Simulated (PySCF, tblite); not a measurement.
**C₅H₁₀GeN₂Si: geometry, infrared bands and NMR shifts**

What infrared bands and NMR shifts should C₅H₁₀GeN₂Si (`[NH2][GeH2][SiH2]c1ccncc1`) show?

The runs use tblite 0.8.0 and PySCF 2.14.0, with density-fitted response routines of our own; the level of theory stands in each step. All values are computed, except where a source is named. Atoms count from 0, in the outputs and in this text.

## 1. The molecule as given

19 atoms, charge 0, multiplicity 1; geometry from: force field or distance geometry start.

Bonds of the start (Å): N0–Ge1 1.85, Ge1–Si2 2.31, Si2–C3 1.84, C3–C4 1.39, C4–C5 1.38, C5–N6 1.34, N6–C7 1.34, C7–C8 1.38, C8–C3 1.37, N0–H9 1.04, N0–H10 1.02, Ge1–H11 1.56, Ge1–H12 1.57, Si2–H13 1.49, Si2–H14 1.46, C4–H15 1.06, C5–H16 1.10, C7–H17 1.09, C8–H18 1.10.

## 2. Geometry optimisation with GFN2-xTB

Job settings and geometry (Å):

```
{"job": {"kind": "relax", "xc": "GFN2-xTB", "basis": "xTB"}, "charge": 0, "multiplicity": 1}
N      3.886000    -0.326700    -1.083800
Ge     2.288700    -0.889100    -0.345200
Si     0.907200     0.930400     0.022300
C     -0.870500     0.456700     0.100700
C     -1.162400    -0.880500     0.348800
C     -2.470400    -1.324600     0.420600
N     -3.475900    -0.450800     0.271400
C     -3.185300     0.835600     0.054700
C     -1.908200     1.336200    -0.041200
H      3.762500     0.311500    -1.898400
H      4.580400    -0.007400    -0.413900
H      1.617300    -1.841800    -1.377200
H      2.460600    -1.584900     1.047200
H      1.106300     1.836600    -1.147600
H      1.237500     1.645000     1.253800
H     -0.353000    -1.560100     0.469700
H     -2.684100    -2.383000     0.612200
H     -4.032500     1.503200    -0.064700
H     -1.714000     2.403000    -0.221600
```

On the command line:

```console
$ OMP_NUM_THREADS=1 python probes_run.py task.json out
```

One launch serves the whole session: the jobs run in the order shown.

The log of the run:

```text
step      E/eV     max force
  0    -687.56911    1.335
  1    -687.66070    0.757
  2    -687.73184    0.807
  3    -687.80338    0.676
  4    -687.84001    0.539
  5    -687.86585    0.364
  6    -687.88330    0.313
  7    -687.89991    0.386
  8    -687.91219    0.262
  9    -687.92035    0.216
 10    -687.92576    0.213
 11    -687.93081    0.280
 12    -687.93597    0.235
 13    -687.94055    0.204
 14    -687.94418    0.150
 15    -687.94656    0.140
 16    -687.94801    0.091
 17    -687.94914    0.083
 18    -687.95038    0.094
 19    -687.95191    0.136
 20    -687.95360    0.131
 21    -687.95521    0.110
 22    -687.95688    0.132
 23    -687.95877    0.155
 24    -687.96061    0.165
 25    -687.96213    0.114
 26    -687.96315    0.071
 27    -687.96377    0.062
 28    -687.96423    0.073
 29    -687.96461    0.055
 30    -687.96497    0.048
 31    -687.96539    0.073
 32    -687.96583    0.079
 33    -687.96620    0.051
 34    -687.96645    0.037
 35    -687.96664    0.033
 36    -687.96685    0.050
 37    -687.96711    0.052
 38    -687.96737    0.034
 39    -687.96754    0.027
 40    -687.96764    0.028
 41    -687.96771    0.029
 42    -687.96780    0.027
 43    -687.96793    0.034
 44    -687.96809    0.033
 45    -687.96825    0.024
 46    -687.96837    0.026
 47    -687.96850    0.030
 48    -687.96865    0.041
 49    -687.96883    0.039
 50    -687.96899    0.028
 51    -687.96914    0.035
 52    -687.96928    0.026
 53    -687.96943    0.035
 54    -687.96956    0.025
 55    -687.96964    0.018
 56    -687.96970    0.016
 57    -687.96976    0.025
 58    -687.96982    0.024
 59    -687.96987    0.014
 60    -687.96991    0.014
 61    -687.96995    0.022
 62    -687.96999    0.021
 63    -687.97001    0.011
 64    -687.97003    0.009
```

The steps of the relaxation: (not every step is listed)

```csv
step,energy from step 0 (eV),largest force (eV/Å)
0,0.0000,1.3348
1,-0.0916,0.7569
2,-0.1627,0.8072
3,-0.2343,0.6760
4,-0.2709,0.5391
5,-0.2967,0.3642
6,-0.3142,0.3126
7,-0.3308,0.3861
8,-0.3431,0.2620
13,-0.3714,0.2039
18,-0.3813,0.0941
23,-0.3897,0.1554
28,-0.3951,0.0728
33,-0.3971,0.0510
38,-0.3983,0.0344
43,-0.3988,0.0344
48,-0.3995,0.0414
53,-0.4003,0.0345
58,-0.4007,0.0244
59,-0.4008,0.0140
60,-0.4008,0.0142
61,-0.4008,0.0216
62,-0.4009,0.0205
63,-0.4009,0.0108
64,-0.4009,0.0095
```

Close pairs (by a distance rule), those that changed most:

```csv
bond,before (Å),after (Å),change (Å)
Ge1–H12,1.566,1.512,-0.054
Si2–C3,1.841,1.888,+0.047
Ge1–H11,1.557,1.512,-0.045
Ge1–Si2,2.314,2.355,+0.041
N0–H9,1.042,1.011,-0.031
N0–Ge1,1.847,1.822,-0.026
C3–C8,1.368,1.391,+0.024
Si2–H13,1.493,1.471,-0.022
```

The final coordinates are the input of the step that follows.

## 3. Infrared spectrum with GFN2-xTB

Job settings and geometry (Å):

```
{"job": {"kind": "ir", "xc": "GFN2-xTB", "basis": "xTB"}, "charge": 0, "multiplicity": 1}
N      3.997937    -0.434876    -1.021261
Ge     2.330982    -0.808907    -0.388581
Si     0.896121     1.017096     0.002900
C     -0.893371     0.425770     0.115157
C     -1.211540    -0.905481     0.362319
C     -2.542398    -1.281513     0.447243
N     -3.546059    -0.433175     0.302498
C     -3.253460     0.834563     0.065602
C     -1.956516     1.310440    -0.035112
H      4.036570    -0.002420    -1.934113
H      4.595203     0.099879    -0.405675
H      1.822863    -1.815930    -1.395660
H      2.641723    -1.624502     0.846216
H      0.971405     2.032573    -1.058751
H      1.224420     1.696925     1.264451
H     -0.427476    -1.642926     0.483292
H     -2.823923    -2.309447     0.637992
H     -4.103017     1.495872    -0.049928
H     -1.769269     2.355309    -0.230885
```

The log of the run:

```text
mode    cm-1     km/mol
  1      10.9      0.23
  2      35.7      1.49
  3      59.9      1.61
  4     130.8      7.19
  5     137.5      0.85
  6     177.6     49.00
  7     200.0      0.17
  8     307.2     28.01
  9     314.8      0.06
 10     358.8      3.43
 11     389.2      4.96
 12     409.8      7.15
 13     456.2     12.29
 14     561.7    425.15
 15     580.6     36.27
 16     625.3      8.60
 17     629.1      5.27
 18     634.9    264.88
 19     657.1    273.07
 20     699.7      3.98
 21     704.6    155.64
 22     750.0     85.73
 23     773.1      0.42
 24     783.2    301.98
 25     829.6     73.74
 26     848.4    114.18
 27     887.2      0.18
 28     914.3      0.07
 29     923.2      0.02
 30    1003.0     13.81
 31    1104.6      2.05
 32    1122.7      1.26
 33    1156.1     27.50
 34    1210.3      1.18
 35    1262.4      1.78
 36    1276.8      3.86
 37    1363.6     20.30
 38    1456.4     32.22
 39    1513.0     26.95
 40    1543.4      2.81
 41    1577.3     48.25
 42    1870.9    368.26
 43    1938.0    568.87
 44    2188.0    413.37
 45    2197.5    253.57
 46    3030.6     38.75
 47    3049.7     35.58
 48    3052.9     48.89
 49    3082.4     39.62
 50    3418.4      4.03
 51    3441.0      4.21
```

The strongest bands and the atoms that carry them (share of the mass-weighted mode):

```csv
cm⁻¹,km/mol,atoms
562,425.1,"N0 53 %, H9 19 %, H10 18 %"
635,264.9,"H12 19 %, H9 17 %, H10 12 %, N0 12 %"
657,273.1,"H13 25 %, H14 22 %, N0 16 %"
783,302.0,"H13 42 %, H14 41 %"
1871,368.3,"H11 50 %, H12 49 %"
1938,568.9,"H12 50 %, H11 48 %"
2188,413.4,H13 88 %
2198,253.6,H14 88 %
```

## 4. Shielding tensors: PBE0/pcSseg-1

The job, as its differences from that of step 3:

```diff
@@ -1,2 +1,2 @@
-{"job": {"kind": "ir", "xc": "GFN2-xTB", "basis": "xTB"}, "charge": 0, "multiplicity": 1}
+{"job": {"kind": "nmr", "xc": "PBE0", "basis": "pcSseg-1"}, "charge": 0, "multiplicity": 1}
 N      3.997937    -0.434876    -1.021261
```

With the program's defaults for keys left out, this is: GIAO PBE0/pcSseg-1 NMR shielding, non-relativistic, gas phase.

The log of the run:

```text
coarse grid: 74688 points
cycle   1  E = -2671.4417441748  dE =  6.373e-01  |g| = 9.648e-01  |ddm| = 4.274e+00
cycle   2  E = -2671.3684469358  dE =  7.330e-02  |g| = 1.091e+00  |ddm| = 1.316e+00
cycle   3  E = -2671.5305035034  dE = -1.621e-01  |g| = 1.721e-01  |ddm| = 8.785e-01
cycle   4  E = -2671.5362279431  dE = -5.724e-03  |g| = 6.872e-02  |ddm| = 1.813e-01
cycle   5  E = -2671.5370557979  dE = -8.279e-04  |g| = 2.007e-02  |ddm| = 7.736e-02
cycle   6  E = -2671.5371557333  dE = -9.994e-05  |g| = 6.630e-03  |ddm| = 2.559e-02
cycle   7  E = -2671.5371657064  dE = -9.973e-06  |g| = 1.008e-03  |ddm| = 6.835e-03
final grid: 156712 points
cycle   8  E = -2671.5371257052  dE =  1.495e-07  |g| = 1.454e-03  |ddm| = 3.016e-03
cycle   9  E = -2671.5371249361  dE =  7.691e-07  |g| = 2.373e-03  |ddm| = 3.324e-03
cycle  10  E = -2671.5371261606  dE = -1.224e-06  |g| = 2.202e-04  |ddm| = 2.122e-03
cycle  11  E = -2671.5371261733  dE = -1.274e-08  |g| = 5.027e-05  |ddm| = 2.814e-04
cycle  12  E = -2671.5371261739  dE = -5.844e-10  |g| = 1.197e-05  |ddm| = 6.471e-05
converged SCF energy = -2671.5371261739

GIAO shielding tensors (ppm)
atom      isotropic    diamagn.    paramagn.     s11        s22        s33       span
  0 N      281.473     317.686     -36.213    241.768    259.200    343.452    101.684
  1 Ge    1472.888    2760.674   -1287.787   1307.869   1443.161   1667.635    359.766
  2 Si     420.240     883.685    -463.445    368.087    423.284    469.347    101.260
  3 C       41.315     261.277    -219.962    -59.631     -9.914    193.491    253.122
  4 C       51.316     257.346    -206.030    -67.364     53.285    168.025    235.389
  5 C       31.737     250.980    -219.243    -79.289     27.357    147.144    226.434
  6 N      -95.729     331.587    -427.316   -420.011   -177.552    310.374    730.385
  7 C       32.247     250.863    -218.616    -78.265     27.608    147.398    225.663
  8 C       51.192     255.274    -204.081    -66.799     50.667    169.708    236.507
  9 H       32.483      31.105       1.378     23.679     28.566     45.204     21.525
 10 H       32.441      30.280       2.162     23.690     28.340     45.293     21.603
 11 H       26.705      31.400      -4.695     19.246     23.826     37.042     17.796
 12 H       26.611      30.991      -4.380     19.360     23.140     37.333     17.972
 13 H       27.191      30.960      -3.769     22.632     26.735     32.206      9.575
 14 H       27.002      30.212      -3.210     23.307     25.893     31.805      8.497
 15 H       24.565      35.547     -10.981     19.944     22.614     31.138     11.195
 16 H       22.824      29.306      -6.482     18.648     22.235     27.589      8.941
 17 H       22.762      27.703      -4.941     18.690     22.601     26.996      8.306
 18 H       24.142      32.880      -8.739     20.585     21.966     29.873      9.288
```

It took 2.8 min on 1 thread of Intel Xeon at 2.50GHz, shared host; peak memory 0.99 GiB.

The references, computed at this level on geometries of the same kind, shield at (ppm): 1H TMS 31.72, 13C TMS 186.9, 29Si TMS 349.2, 15N NH3 267.7, 73Ge GeMe4 1331. Their shielding less the atom's gives the shift. The references are single molecules in the gas phase, so shifts against H2O, NH3, PH3, H3PO4 or CFCl3 are not on the usual liquid scales and can be off by tens of ppm. Atoms listed in one row are averaged.

```csv
atoms,environment,σ (ppm),δ (ppm)
"C5, C7",aromatic CH next to a ring nitrogen,32.0,154.9
C3,substituted aromatic carbon,41.3,145.6
"C4, C8",aromatic CH,51.3,135.7
"H16, H17",hydrogen on an aromatic CH next to a ring nitrogen,22.79,8.92
"H15, H18",hydrogen on an aromatic CH,24.35,7.36
"H11, H12","hydrogen on a germanium bonded to N, Si",26.66,5.06
"H13, H14","hydrogen on a silicon bonded to C, Ge",27.10,4.62
"H9, H10",hydrogen on a nitrogen bonded to Ge,32.46,-0.75
N6,pyridine-type ring nitrogen,-95.7,363.5
N0,"nitrogen bonded to Ge, 2 H",281.5,-13.7
Ge1,"germanium bonded to N, Si, 2 H",1473,-142
Si2,"silicon bonded to C, Ge, 2 H",420.2,-71.1
```

Charges from the same density, by scheme (e):

```csv
atoms,Mulliken,IAO,Hirshfeld,ESP fit
N0,-0.66,-0.79,-0.32,-0.98
Ge1,0.11,0.49,0.28,0.56
Si2,0.61,0.43,0.24,-0.08
C3,-0.33,-0.23,-0.08,0.50
"C4, C8",-0.17,-0.17,-0.05,-0.68
"C5, C7",0.18,-0.01,0.02,0.58
N6,-0.41,-0.27,-0.16,-0.74
```

Mayer bond orders: N0–Ge1 0.95, Ge1–Si2 0.87, Si2–C3 0.86, C3–C4 1.40, C4–C5 1.40, C5–N6 1.48, N6–C7 1.48, C7–C8 1.40, C8–C3 1.41.

Ring of atoms C3, C4, C5, N6, C7, C8: NICS(0) -6.8, NICS(1) -11.2, NICS(1)zz -28.1 ppm (means of both faces).

## 5. What came out

```
                                                               quantity                              value
                              strongest single infrared mode (GFN2-xTB)              1938 cm⁻¹, 569 km/mol
                                           zero-point energy (GFN2-xTB)                      82.4 kcal/mol
13C shifts against TMS (PBE0/pcSseg-1, means over atoms taken as alike)            154.9, 145.6, 135.7 ppm
 1H shifts against TMS (PBE0/pcSseg-1, means over atoms taken as alike)  8.92, 7.36, 5.06, 4.62, -0.75 ppm
                                 15N shifts against NH3 (PBE0/pcSseg-1)                   363.5, -13.7 ppm
                              73Ge shifts against GeMe4 (PBE0/pcSseg-1)                           -142 ppm
                                29Si shifts against TMS (PBE0/pcSseg-1)                          -71.1 ppm
```

**Reading.** The optimisation took 64 steps and gained 0.401 eV; among the close pairs (by a distance rule), Ge1–H12 changed most, from 1.566 to 1.512 Å. All 51 modes are real, so the xTB geometry is a minimum. The strongest single mode, at 1938 cm⁻¹, moves mainly H12 and H11. Unscaled tight-binding wavenumbers are off by several per cent, some by more. Its intensities can rank the bands wrongly. At PBE0/pcSseg-1: Shielding is most anisotropic at N6 (span 730 ppm, paramagnetic term -427 ppm). NICS(1)zz of -28 ppm above the planar ring from C3 marks a diatropic (aromatic) ring current. Spin-orbit coupling is left out, which matters for shieldings and couplings at and beside the heavy atoms.
